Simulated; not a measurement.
# LiBC3: candidate structures

Which of 2 starting structures gives the lowest energy for LiBC3? Each is relaxed alike.

Method: DFT PBE, scalar-relativistic, plane waves, PAW.

3 further runs of the same task are left out: 3 set aside as unsound or not needed. Runs told in other sessions of the task aren't counted.

## 1. The system as given

It takes space group Pm-3m (No. 221, cubic). Conventional cell: a = 3.396 Å, b = 3.396 Å, c = 3.396 Å, α = 90.00°, β = 90.00°, γ = 90.00°. Around Li (site symmetry m-3m) lie 12 C at 2.40 Å. B (site symmetry m-3m) has 6 C at 1.70 Å in its first shell of neighbours. C (site symmetry 4/mmm) is surrounded by 2 B at 1.70 Å and 4 Li at 2.40 Å and 8 C at 2.40 Å.

As a file:

```
CELL_PARAMETERS angstrom
3.39557 0.00000 0.00000
0.00000 3.39557 0.00000
0.00000 0.00000 3.39557
ATOMIC_POSITIONS crystal
Li 0.00000 0.00000 0.00000
B 0.50000 0.50000 0.50000
C 0.00000 0.50000 0.50000
C 0.50000 0.00000 0.50000
C 0.50000 0.50000 0.00000
```

This is candidate A: cubic perovskite type (Pm-3m, No. 221).

## 2. Probe: one point at the start (candidate A)

input.yaml

```yaml
crystal:
  lattice:
    - [3.3955695003, 0.0, 0.0]
    - [0.0, 3.3955695003, 0.0]
    - [0.0, 0.0, 3.3955695003]
  atoms:
    - { symbol: Li, position: [0.0, 0.0, 0.0] }
    - { symbol: B, position: [0.5, 0.5, 0.5] }
    - { symbol: C, position: [0.0, 0.5, 0.5] }
    - { symbol: C, position: [0.5, 0.0, 0.5] }
    - { symbol: C, position: [0.5, 0.5, 0.0] }
basis:
  ecutwfc: 420
kpoints:
  mp_grid: { grid: [6, 6, 6] }
hamiltonian:
  xc: pbe
scf:
  occupations: { method: gaussian, width: 0.1 }
  lower_state_search: "off"
output:
  forces: true
  stress: true
  eigenvalues: true
```

Command:

```console
dft run input.yaml --threads 1 --pin off --max-ram 2560MiB --backend cpu --events-out ev --progress --plain --runs-dir out
```

Output, cut to the lines that bear on the results:

```text
Warning: RAYON_NUM_THREADS=1 ignored (pool sized by the plan → 1); use --threads N
[...]
Pseudopotentials: kind: paw
Pseudopotential: Li, paw, valence charge 3, recommended cutoff 420 eV (normal), Li.paw
Pseudopotential: B, paw, valence charge 3, recommended cutoff 420 eV (normal), B.paw
Pseudopotential: C, paw, valence charge 4, recommended cutoff 420 eV (normal), C.paw
Functional definition: PBE
[...]
Crystal: 5 atoms, lattice volume = 39.151 Å³
Basis set: ecut = 420 eV, 751 PW (Γ), exchange–correlation on 48×48×48 points (8 copies of the dense FFT grid, shifted against one another)
Bands: 14, of which v1, the nominal top of the filled ones, is band 9 counted from 1 (8 counted from 0)
Symmetry: 48 space group operations
[...]
Entropy (-TS):   -0.014595 eV (-2.919 meV/atom)
Fermi energy:    8.202474 eV
[...]
--- Forces (eV/Å), atoms counted from 1 ---
  atom   1  Li    -0.00000000     0.00000000     0.00000000
  atom   2  B      0.00000000     0.00000000     0.00000000
  atom   3  C      0.00000000     0.00000000     0.00000000
  atom   4  C      0.00000000     0.00000000     0.00000000
  atom   5  C      0.00000000     0.00000000     0.00000000
[...]
--- Stress (GPa, compression-positive) ---
        2.670402       0.000000       0.000000
        0.000000       2.670402       0.000000
        0.000000       0.000000       2.670402
  P = ⅓ Tr σ = 2.6704 GPa (26.704 kbar)
--- Band table (eV; the first three rows and the last of 20) ---
  k-point 0: bands = ["-37.3972", "-8.6480", "0.5333", "0.5333", "0.5333", "1.2007", "1.2007", "9.7726", "9.7726", "9.7726", "9.9893", "9.9893", "9.9893", "10.5784"]
[...]
```

Wall time 0.95 s (1 thread of Arm Neoverse V1, shared host); peak memory 0.29 GiB.

From the probe: pressure 2.7 GPa, largest force 0.00 eV/Å, gap on this mesh none (metal). By this gap the next run takes a mesh of 12×12×12.

## 3. Full relaxation (candidate A)

input.yaml: that of step 2 with these lines changed.

```diff
@@ -14,3 +14,3 @@
 kpoints:
-  mp_grid: { grid: [6, 6, 6] }
+  mp_grid: { grid: [12, 12, 12] }
 hamiltonian:
@@ -19,3 +19,2 @@
   occupations: { method: gaussian, width: 0.1 }
-  lower_state_search: "off"
 output:
@@ -24 +23,10 @@
   eigenvalues: true
+  write_density: true
+  write_potential: true
+  elf: true
+  volumetric_format: npy
+relax:
+  adjacent_minimum: "off"
+  f_tol: 0.01
+  max_steps: 80
+  cell: { stress_tol: 0.05 }
```

Command:

```console
dft run input.yaml --threads 1 --pin off --max-ram 2560MiB --backend cpu --events-out ev --progress --plain --runs-dir out
```

Output:

```text
Warning: RAYON_NUM_THREADS=1 ignored (pool sized by the plan → 1); use --threads N
Engine: dft, aarch64-unknown-linux-gnu
[... 5 set-up lines as earlier in the session ...]
  parameter kappa = 0.804
  parameter beta = 0.06672455060314922
  exchange = pbe_x(kappa = kappa, mu = beta*pi^2/3)
  correlation = pbe_c(beta = beta)
Crystal: 5 atoms, lattice volume = 39.151 Å³
Basis set: ecut = 420 eV, 751 PW (Γ), exchange–correlation on 48×48×48 points (8 copies of the dense FFT grid, shifted against one another)
Bands: 14, of which v1, the nominal top of the filled ones, is band 9 counted from 1 (8 counted from 0)
[... 1 set-up line as earlier in the session ...]
Space group: Pm-3m (ITA 221), of the structure as read, at distance tolerance 3.4e-5 Å
k-points: 84 of 1728
Non-local potential: Li, projectors of the file, l = 0: 3, l = 1: 2, l = 2: 1
Non-local potential: B, projectors of the file, l = 0: 2, l = 1: 2, l = 2: 1
Non-local potential: C, projectors of the file, l = 0: 2, l = 1: 2, l = 2: 1
PAW form: soft (Blöchl's): semilocal exchange-correlation on the pseudo side does not see the compensation charge
PAW one-centre angular grid: Li, 110 points (default); XC on 64 Gauss nodes
PAW one-centre angular grid: B, 110 points (default); XC on 64 Gauss nodes
PAW one-centre angular grid: C, 110 points (default); XC on 64 Gauss nodes
Initial density: superposition of atomic densities (neutral atoms: chi_scale 0, normalization atom), corrected by the library's trained network
Initial wavefunctions: pseudopotential atomic-orbital guess
Functional: x = pbe(κ = 0.804, μ = 0.2195149727645171), c = pbe(β = 0.06672455060314922)
SCF iter   1: F=—  HF=-1103.078455 eV  |F-HF|=—  |Δ(HF+E_count)|=         —  Δρ=1.25e-2  dr2=5.91e-2  ethr=1.77e-3  ⟨swp⟩=5.7  Hψ=6007  notcnv=0
preconditioner: auto → none  [metal: Δε(μ)=0.018 eV  Ē_g=9.763 eV  σ=0.100 eV  W_gap=0.10  n_scr=6 (ndim 8)  ℏωp=23.7 eV  f_vac=0.000  D(μ)=1.55/eV (n_scr^D=18)  sad-step TF]
SCF iter   2: F=—  HF=-1103.066498 eV  |F-HF|=—  |Δ(HF+E_count)|=   1.20e-2  Δρ=7.08e-3  dr2=2.41e-2  ethr=3.28e-4  ⟨swp⟩=1.0  Hψ=1848  notcnv=0
SCF iter   3: F=—  HF=-1103.058275 eV  |F-HF|=—  |Δ(HF+E_count)|=   8.22e-3  Δρ=1.29e-3  dr2=2.44e-4  ethr=1.34e-4  ⟨swp⟩=2.1  Hψ=1920  notcnv=0
SCF iter   4: F=—  HF=-1103.058247 eV  |F-HF|=—  |Δ(HF+E_count)|=   2.77e-5  Δρ=1.81e-4  dr2=1.17e-5  ethr=1.36e-6  ⟨swp⟩=2.5  Hψ=1698  notcnv=0
SCF iter   5: F=—  HF=-1103.058249 eV  |F-HF|=—  |Δ(HF+E_count)|=   1.73e-6  Δρ=4.47e-5  dr2=6.07e-7  ethr=6.51e-8  ⟨swp⟩=2.0  Hψ=1781  notcnv=0
SCF iter   6: F=-1103.058249 eV  HF=-1103.058249 eV  |F-HF|=3.69e-9  |Δ(HF+E_count)|=   7.29e-8  Δρ=5.04e-6  dr2=7.32e-9  ethr=5.56e-10  ⟨swp⟩=10.6  Hψ=8126  notcnv=0
SCF 1 converged in 6 iterations: F = -1103.058249 eV  dr2 = 7.32e-9
relax step   1: F+E_penalty+E_count = -1103.05824898 eV  Δ(F+E_penalty+E_count) = +0.000e0 eV  max|allowed force component| = 4.444e-30 eV/Å  Δτ_max = 0.0000 Å  P = +4.270 GPa  Ω = 39.151 Å³  (6 SCF iters, dr2 threshold 1.00e-7 eV, accepted)
Crystal: 5 atoms, lattice volume = 39.716 Å³
Initial density: handed on by an earlier stage of this run
Initial wavefunctions: those handed on with the density
iter 1 solved again at ethr=9.15e-6 eV; its pass at ethr=3.10e-3 eV (dr2=1.65e-3 eV) is discarded
SCF iter   1: F=—  HF=-1103.068037 eV  |F-HF|=—  |Δ(HF+E_count)|=         —  Δρ=1.62e-3  dr2=1.56e-3  ethr=9.15e-6  ⟨swp⟩=1.0  Hψ=7235  notcnv=0
preconditioner: auto → none  [metal: Δε(μ)=0.001 eV  Ē_g=9.640 eV  σ=0.100 eV  W_gap=0.01  n_scr=6 (ndim 8)  ℏωp=23.6 eV  f_vac=0.000  D(μ)=1.87/eV (n_scr^D=18)]
SCF iter   2: F=—  HF=-1103.067479 eV  |F-HF|=—  |Δ(HF+E_count)|=   5.58e-4  Δρ=3.73e-4  dr2=7.38e-5  ethr=8.65e-6  ⟨swp⟩=2.3  Hψ=1828  notcnv=0
SCF iter   3: F=—  HF=-1103.067458 eV  |F-HF|=—  |Δ(HF+E_count)|=   2.07e-5  Δρ=5.95e-5  dr2=5.92e-7  ethr=4.10e-7  ⟨swp⟩=2.2  Hψ=1762  notcnv=0
iter 4 did not close the SCF: its close was put off for the readings that it lacked (scf_convergence_deferred on its scf_iter line)
SCF iter   4: F=-1103.067458 eV  HF=-1103.067458 eV  |F-HF|=5.67e-9  |Δ(HF+E_count)|=   1.30e-7  Δρ=1.14e-5  dr2=2.51e-8  ethr=3.29e-9  ⟨swp⟩=2.3  Hψ=1932  notcnv=0
iter 5 did not close the SCF: its close was put off for the readings that it lacked (scf_convergence_deferred on its scf_iter line)
SCF iter   5: F=-1103.067458 eV  HF=-1103.067458 eV  |F-HF|=2.05e-12  |Δ(HF+E_count)|=   8.43e-9  Δρ=1.12e-6  dr2=2.79e-10  ethr=1.40e-10  ⟨swp⟩=2.8  Hψ=1932  notcnv=0
SCF iter   6: F=-1103.067458 eV  HF=-1103.067458 eV  |F-HF|=2.50e-12  |Δ(HF+E_count)|=  3.62e-11  Δρ=1.21e-7  dr2=5.41e-12  ethr=1.55e-12  ⟨swp⟩=4.1  Hψ=5404  notcnv=0
the search or the solves at the SCF's close seem to have found levels that the self-consistency loop had missed (the run counts 1). By its estimate they hold under 1e-12 electrons; where the run keeps them, the occupations were computed again with them
SCF 2 converged in 6 iterations: F = -1103.067458 eV  dr2 = 5.41e-12
relax step   2: F+E_penalty+E_count = -1103.06745804 eV  Δ(F+E_penalty+E_count) = -9.209e-3 eV  max|allowed force component| = 5.469e-30 eV/Å  Δτ_max = 0.0000 Å  P = +1.871 GPa  Ω = 39.716 Å³  energy of the carried Pulay correction = -1.577e-3 eV  (6 SCF iters, dr2 threshold 5.00e-7 eV, accepted)
Crystal: 5 atoms, lattice volume = 40.168 Å³
iter 1 solved again at ethr=5.62e-6 eV; its pass at ethr=3.10e-3 eV (dr2=1.01e-3 eV) is discarded
SCF iter   1: F=—  HF=-1103.069258 eV  |F-HF|=—  |Δ(HF+E_count)|=         —  Δρ=1.25e-3  dr2=9.41e-4  ethr=5.62e-6  ⟨swp⟩=1.1  Hψ=7457  notcnv=0
preconditioner: auto → none  [metal: Δε(μ)=0.002 eV  Ē_g=9.571 eV  σ=0.100 eV  W_gap=0.01  n_scr=6 (ndim 8)  ℏωp=23.4 eV  f_vac=0.000  D(μ)=1.84/eV (n_scr^D=18)]
SCF iter   2: F=—  HF=-1103.068920 eV  |F-HF|=—  |Δ(HF+E_count)|=   3.38e-4  Δρ=2.90e-4  dr2=4.50e-5  ethr=5.23e-6  ⟨swp⟩=2.3  Hψ=1827  notcnv=0
SCF iter   3: F=—  HF=-1103.068914 eV  |F-HF|=—  |Δ(HF+E_count)|=   6.31e-6  Δρ=4.51e-5  dr2=3.48e-7  ethr=2.50e-7  ⟨swp⟩=2.1  Hψ=1781  notcnv=0
iter 4 did not close the SCF: its close was put off for the readings that it lacked (scf_convergence_deferred on its scf_iter line)
SCF iter   4: F=-1103.068914 eV  HF=-1103.068914 eV  |F-HF|=3.20e-9  |Δ(HF+E_count)|=   7.33e-8  Δρ=8.25e-6  dr2=1.42e-8  ethr=1.93e-9  ⟨swp⟩=2.4  Hψ=1924  notcnv=0
iter 5 did not close the SCF: its close was put off for the readings that it lacked (scf_convergence_deferred on its scf_iter line)
SCF iter   5: F=-1103.068914 eV  HF=-1103.068914 eV  |F-HF|=2.36e-11  |Δ(HF+E_count)|=   4.86e-9  Δρ=9.69e-7  dr2=2.20e-10  ethr=7.88e-11  ⟨swp⟩=2.4  Hψ=1948  notcnv=0
SCF iter   6: F=-1103.068914 eV  HF=-1103.068914 eV  |F-HF|=3.87e-12  |Δ(HF+E_count)|=  1.30e-11  Δρ=1.27e-7  dr2=6.13e-12  ethr=1.22e-12  ⟨swp⟩=4.2  Hψ=5315  notcnv=0
the search or the solves at the SCF's close seem to have found levels that the self-consistency loop had missed (the run counts 1). By its estimate they hold under 1e-12 electrons; where the run keeps them, the occupations were computed again with them
SCF 3 converged in 6 iterations: F = -1103.068914 eV  dr2 = 6.13e-12
relax step   3: F+E_penalty+E_count = -1103.06891370 eV  Δ(F+E_penalty+E_count) = -1.456e-3 eV  max|allowed force component| = 1.246e-30 eV/Å  Δτ_max = 0.0000 Å  P = +0.058 GPa  Ω = 40.168 Å³  energy of the carried Pulay correction = -2.824e-3 eV  (6 SCF iters, dr2 threshold 5.00e-7 eV, accepted)
[... 13 lines left out ...]
relax step   4: F+E_penalty+E_count = -1103.06887640 eV  Δ(F+E_penalty+E_count) = +3.730e-5 eV  max|allowed force component| = 9.433e-31 eV/Å  Δτ_max = 0.0000 Å  P = +0.001 GPa  Ω = 40.183 Å³  energy of the carried Pulay correction = -2.864e-3 eV  (6 SCF iters, accepted)
[... 10 lines left out ...]
relax step   5: F+E_penalty+E_count = -1103.07200625 eV  Δ(F+E_penalty+E_count) = -3.130e-3 eV  max|allowed force component| = 8.645e-31 eV/Å  Δτ_max = 0.0000 Å  P = +0.088 GPa  Ω = 40.183 Å³  stress off target by 8.77e-2 GPa  SCF on the basis re-selected at this cell (its energy is not comparable with the rows above)  (6 SCF iters)
[... 14 lines left out ...]
relax step   6: F+E_penalty+E_count = -1103.07195350 eV  Δ(F+E_penalty+E_count) = +5.275e-5 eV  max|allowed force component| = 5.022e-30 eV/Å  Δτ_max = 0.0000 Å  P = +0.001 GPa  Ω = 40.205 Å³  energy of the carried Pulay correction = -5.899e-5 eV  (6 SCF iters, accepted)
iter 1 solved again at ethr=1.08e-7 eV; its pass at ethr=3.10e-3 eV (dr2=1.95e-5 eV) is discarded
SCF iter   1: F=—  HF=-1103.071996 eV  |F-HF|=—  |Δ(HF+E_count)|=         —  Δρ=3.48e-6  dr2=1.89e-9  ethr=1.08e-7  ⟨swp⟩=3.1  Hψ=9199  notcnv=0
eigensolver tolerance schedule: the retry pair's looser diagonalisation over-reported the residual by 10328.64 of it (diagonalisation noise at 0.56 of the residual, at the tolerance the schedule requests for it); recorded, not acted on — ethr = c·dr2/N_el stays at c = 1.0e-1
SCF iter   2: F=—  HF=-1103.072009 eV  |F-HF|=—  |Δ(HF+E_count)|=   1.27e-5  Δρ=1.50e-6  dr2=4.86e-10  ethr=1.05e-11  ⟨swp⟩=3.1  Hψ=2499  notcnv=0
SCF iter   3: F=—  HF=-1103.072009 eV  |F-HF|=—  |Δ(HF+E_count)|=  2.03e-10  Δρ=9.81e-7  dr2=1.49e-10  ethr=2.70e-12  ⟨swp⟩=2.0  Hψ=1687  notcnv=0
iter 4 did not close the SCF: its close was put off for the readings that it lacked (scf_convergence_deferred on its scf_iter line)
SCF iter   4: F=-1103.072009 eV  HF=-1103.072009 eV  |F-HF|=6.82e-13  |Δ(HF+E_count)|=  2.62e-10  Δρ=1.16e-7  dr2=3.41e-12  ethr=1.00e-12  ⟨swp⟩=2.1  Hψ=1863  notcnv=0
iter 5 did not close the SCF: its close was put off for the readings that it lacked (scf_convergence_deferred on its scf_iter line)
SCF iter   5: F=-1103.072009 eV  HF=-1103.072009 eV  |F-HF|=2.27e-13  |Δ(HF+E_count)|=  9.09e-13  Δρ=7.24e-8  dr2=1.75e-12  ethr=1.00e-12  ⟨swp⟩=1.0  Hψ=1176  notcnv=0
iter 6 did not close the SCF: its close was put off for the readings that it lacked (scf_convergence_deferred on its scf_iter line)
SCF iter   6: F=-1103.072009 eV  HF=-1103.072009 eV  |F-HF|=0.00e0  |Δ(HF+E_count)|=  4.55e-13  Δρ=3.07e-8  dr2=2.75e-13  ethr=1.00e-12  ⟨swp⟩=1.0  Hψ=1176  notcnv=0
iter 7 did not close the SCF: its close was put off for the readings that it lacked (scf_convergence_deferred on its scf_iter line)
SCF iter   7: F=-1103.072009 eV  HF=-1103.072009 eV  |F-HF|=4.55e-13  |Δ(HF+E_count)|=    0.00e0  Δρ=1.71e-8  dr2=8.89e-14  ethr=1.00e-12  ⟨swp⟩=1.0  Hψ=1176  notcnv=0
SCF iter   8: F=-1103.072009 eV  HF=-1103.072009 eV  |F-HF|=2.27e-13  |Δ(HF+E_count)|=  4.55e-13  Δρ=4.81e-9  dr2=6.29e-15  ethr=1.00e-12  ⟨swp⟩=3.0  Hψ=3724  notcnv=0
SCF 7 converged in 8 iterations: F = -1103.072009 eV  dr2 = 6.29e-15
relax step   7: F+E_penalty+E_count = -1103.07200871 eV  Δ(F+E_penalty+E_count) = -5.521e-5 eV  max|allowed force component| = 5.548e-30 eV/Å  Δτ_max = 0.0000 Å  P = +0.002 GPa  Ω = 40.205 Å³  stress off target by 2.17e-3 GPa  SCF on the basis re-selected at this cell (its energy is not comparable with the rows above)  (8 SCF iters)
basis re-selected at this cell: Δ(F+E_penalty+E_count) = -5.521e-5 eV, ΔP = +0.001 GPa vs the last step (what re-selecting the basis moved, of the pressure what is left beyond the Pulay correction that the steps carried, after the strain that the cell walked since its last selection, with what the two solves' SCF thresholds leave and, on support functions, any second-order correction that the steps lacked; it is no measure of the basis error at this ecutwfc). This SCF's stress stands 2.17e-3 GPa from its target on what of the cell is left free (relax.cell.stress_tol is 5.00e-2 GPa) and its largest allowed force component is 5.55e-30 eV/Å (relax.f_tol is 1.00e-2 eV/Å): within both
SCF converged after 8 iterations
Free energy (F): -1103.072009 eV
Harris-Foulkes:  -1103.072009 eV  (|F-HF|=2.27e-13)
Internal energy: -1103.062957 eV  (E = F + TS)
E sigma→0 (E₀):  -1103.067483 eV
Entropy (-TS):   -0.009051 eV (-1.810 meV/atom)
Fermi energy:    7.903538 eV
--- Per-component energies (eV) ---
  E_band       = -57.644231
  E_kinetic    = 316.071285
  E_local      = -342.357309  (includes V_loc(G=0)·N_el)
  E_nonlocal   = 62.738786
  E_hartree    = 80.489359
  E_xc         = -182.946817
  E_vxc        = -225.186900  (∫ρ·V_xc dr)
  E_paw        = -392.969923  (= ΣΔE_a)
  E_vpaw       = -29.888839  (= ΣTr[D̂ρ^β])
  E_aug_tail   = 0.000029  (compensation charges beyond the density's cutoff)
  E_ewald      = -644.088368
  E_smearing   = -0.009051  (= −TS)
  E_closure    = 0.000000  (closes the sum)
  Σ components = -1103.072009   (vs F -1103.072009, Δ=0.00e0)
--- Forces (eV/Å), atoms counted from 1 ---
  atom   1  Li    -0.00000000    -0.00000000    -0.00000000
  atom   2  B     -0.00000000     0.00000000     0.00000000
  atom   3  C     -0.00000000     0.00000000     0.00000000
  atom   4  C      0.00000000    -0.00000000     0.00000000
  atom   5  C      0.00000000    -0.00000000     0.00000000
  max |Σ_I F_I| component: 9.07e-30 eV/Å
--- Stress (GPa, compression-positive) ---
        0.002167       0.000000       0.000000
        0.000000       0.002167       0.000000
        0.000000       0.000000       0.002167
  P = ⅓ Tr σ = 0.0022 GPa (0.022 kbar)
--- Band table (eV; the first three rows and the last of 84) ---
  k-point 0: bands = ["-37.7693", "-8.6858", "0.4502", "0.4502", "0.4502", "0.8717", "0.8717", "9.4340", "9.4340", "9.4340", "9.6601", "9.6601", "9.6601", "10.1938"]
  k-point 1: bands = ["-37.7691", "-8.6291", "-0.5924", "0.4976", "0.4976", "0.8990", "1.9198", "9.2959", "9.2959", "9.3049", "9.5661", "9.6163", "9.6163", "10.3330"]
  k-point 2: bands = ["-37.7687", "-8.4620", "-1.7620", "0.6341", "0.6341", "0.9758", "3.0926", "8.7997", "8.7997", "8.9675", "9.3102", "9.6439", "9.6439", "10.7583"]
  k-point 83: bands = ["-37.7626", "-3.6649", "-3.2281", "-3.2281", "-3.2281", "2.5135", "2.5135", "2.5135", "10.4884", "10.4884", "12.4071", "12.4071", "12.4071", "14.2162"]
--- Relaxed structure (5 steps of the walk, 5 accepted, 2 SCFs on fresh bases) ---
  F+E_penalty+E_count = -1103.07200871 eV   max|allowed force component| = 5.548e-30 eV/Å   (the final SCF, on the basis selected at the relaxed cell)
  cell:  # Å, volume = 40.2051 Å³
    - [3.425787207830258, 8.185202263645752e-34, 1.2839532962581572e-34]
    - [1.3321015448678382e-33, 3.425787207830258, 0.0]
    - [1.2839532962581572e-34, 0.0, 3.425787207830258]
  atoms:
    - { symbol: Li, position: [6.262712769513967e-36, -3.1018152867828204e-36, -9.157740370484818e-37] }
    - { symbol: B, position: [0.49999999999999994, 0.49999999999999994, 0.49999999999999994] }
    - { symbol: C, position: [-3.190438580684994e-36, 0.49999999999999994, 0.49999999999999994] }
    - { symbol: C, position: [0.49999999999999994, 1.329349408619403e-36, 0.49999999999999994] }
    - { symbol: C, position: [0.49999999999999994, 0.49999999999999994, -2.9541097969248555e-38] }
```

It took 22 s on 1 thread of Arm Neoverse V1, shared host; peak memory 0.35 GiB.

Step by step:

| step | energy from step 1 (eV/cell) | largest force component (eV/Å) | pressure (GPa) | volume (Å³) |
| --- | --- | --- | --- | --- |
| 1 | 0.0000 | 0.0000 | 4.27 | 39.15 |
| 2 | -0.0092 | 0.0000 | 1.87 | 39.72 |
| 3 | -0.0107 | 0.0000 | 0.06 | 40.17 |
| 4 | -0.0106 | 0.0000 | 0.00 | 40.18 |
| 5 | -0.0138 | 0.0000 | 0.09 | 40.18 |
| 6 | -0.0137 | 0.0000 | 0.00 | 40.21 |
| 7 | -0.0138 | 0.0000 | 0.00 | 40.21 |

Step 1 is the start. Steps 5, 7 each repeat the geometry before them on a plane-wave basis chosen anew, so the energy can jump there without any move.

|  | before | after | change |
| --- | --- | --- | --- |
| a (Å) | 3.396 | 3.426 | +0.9 % |
| b (Å) | 3.396 | 3.426 | +0.9 % |
| c (Å) | 3.396 | 3.426 | +0.9 % |
| volume (Å³/atom) | 7.83 | 8.04 | +2.7 % |
| shortest distance (Å) | 1.698 | 1.713 | +0.9 % |
| space group (0.01 Å) | Pm-3m | Pm-3m | same |

Forces and stress were held to the start's 48 operations: a distortion of lower symmetry was not tested.

Density in a lattice plane of the grid's cell (edges 3.43 and 3.43 Å, at 0.500 of the third edge), which holds B and C.

Ten even steps from '0' (0.09 e/Å³) to '9' (1.78 e/Å³):
```
000001235789998753210000
000001134689998643110000
000001123568886532110000
111111122456665422111111
222111112344544321111122
433322222334443322222333
665433222333333322233456
887754333333233333345778
899875443322122334457899
899976544321012344567999
899875443322122334457899
887754333333233333345778
665433222333333322233456
433322222334443322222333
222111112344544321111122
111111122456665422111111
000001123568886532110000
000001134689998643110000
000001235789998753210000
000001235788888753210000
```
Columns run along the first of these edges and rows up along the second, over one cell in 24 and 20 even steps from the bottom left corner. Atoms in the plane (fractional): B at (0.50, 0.50), C at (1.00, 0.50), C at (0.50, 1.00).

ELF in the same plane.

Ten even steps from '0' (0.01) to '9' (0.87):
```
111236788753235788763211
112235688877677888653221
333223578999999987532233
655433457899999875433455
777644446789998764444677
888875445677877654457888
788887655555555555678888
467899875421112457899876
136899986310001368999863
015899986310001368999851
136899986310001368999863
467899875421112457899876
788887655555555555678888
888875445677877654457888
777644446789998764444677
655433457899999875433455
333223578999999987532233
112235688877677888653221
111236788753235788763211
111246788631013688764211
```
Columns run along the first of these edges and rows up along the second, over one cell in 24 and 20 even steps from the bottom left corner. Atoms in the plane (fractional): B at (0.50, 0.50), C at (1.00, 0.50), C at (0.50, 1.00).

Both are smooth fields of the valence electrons: close to the nuclei they are not physical.

Outside the cores ELF peaks at 0.87 on the C–B line, 0.6 Å from C; 0.77 in the shell around C, 0.7 Å from C.

## 4. Candidate B: LaGa3Cu type (I4mm, No. 107)

Symmetry: I4mm, No. 107, tetragonal system. Conventional cell: a = 3.212 Å, b = 3.212 Å, c = 7.833 Å, α = 90.00°, β = 90.00°, γ = 90.00°. Li (site symmetry 4mm) has 4 B at 2.44 Å and 12 C at 2.45 to 2.54 Å in its first shell of neighbours. B (site symmetry 4mm) has 5 C at 1.81 to 1.93 Å and 4 Li at 2.44 Å in its first shell of neighbours. C (site symmetry 2mm) has 6 C at 1.91 to 2.27 Å and 2 B at 1.93 Å and 4 Li at 2.53 to 2.54 Å in its first shell of neighbours. C (site symmetry 4mm) has 1 B at 1.81 Å and 4 C at 1.91 Å and 4 Li at 2.45 Å in its first shell of neighbours.

```
Li B C
1.0
    -1.60576    1.60576    3.91656
     1.60576   -1.60576    3.91656
     1.60576    1.60576   -3.91656
Li B C
1 1 3
Direct
  0.13360 0.13360 0.00000
  0.52040 0.52040 0.00000
  0.88270 0.38270 0.50000
  0.38270 0.88270 0.50000
  0.75150 0.75150 0.00000
```

[end of part 1 of 4]
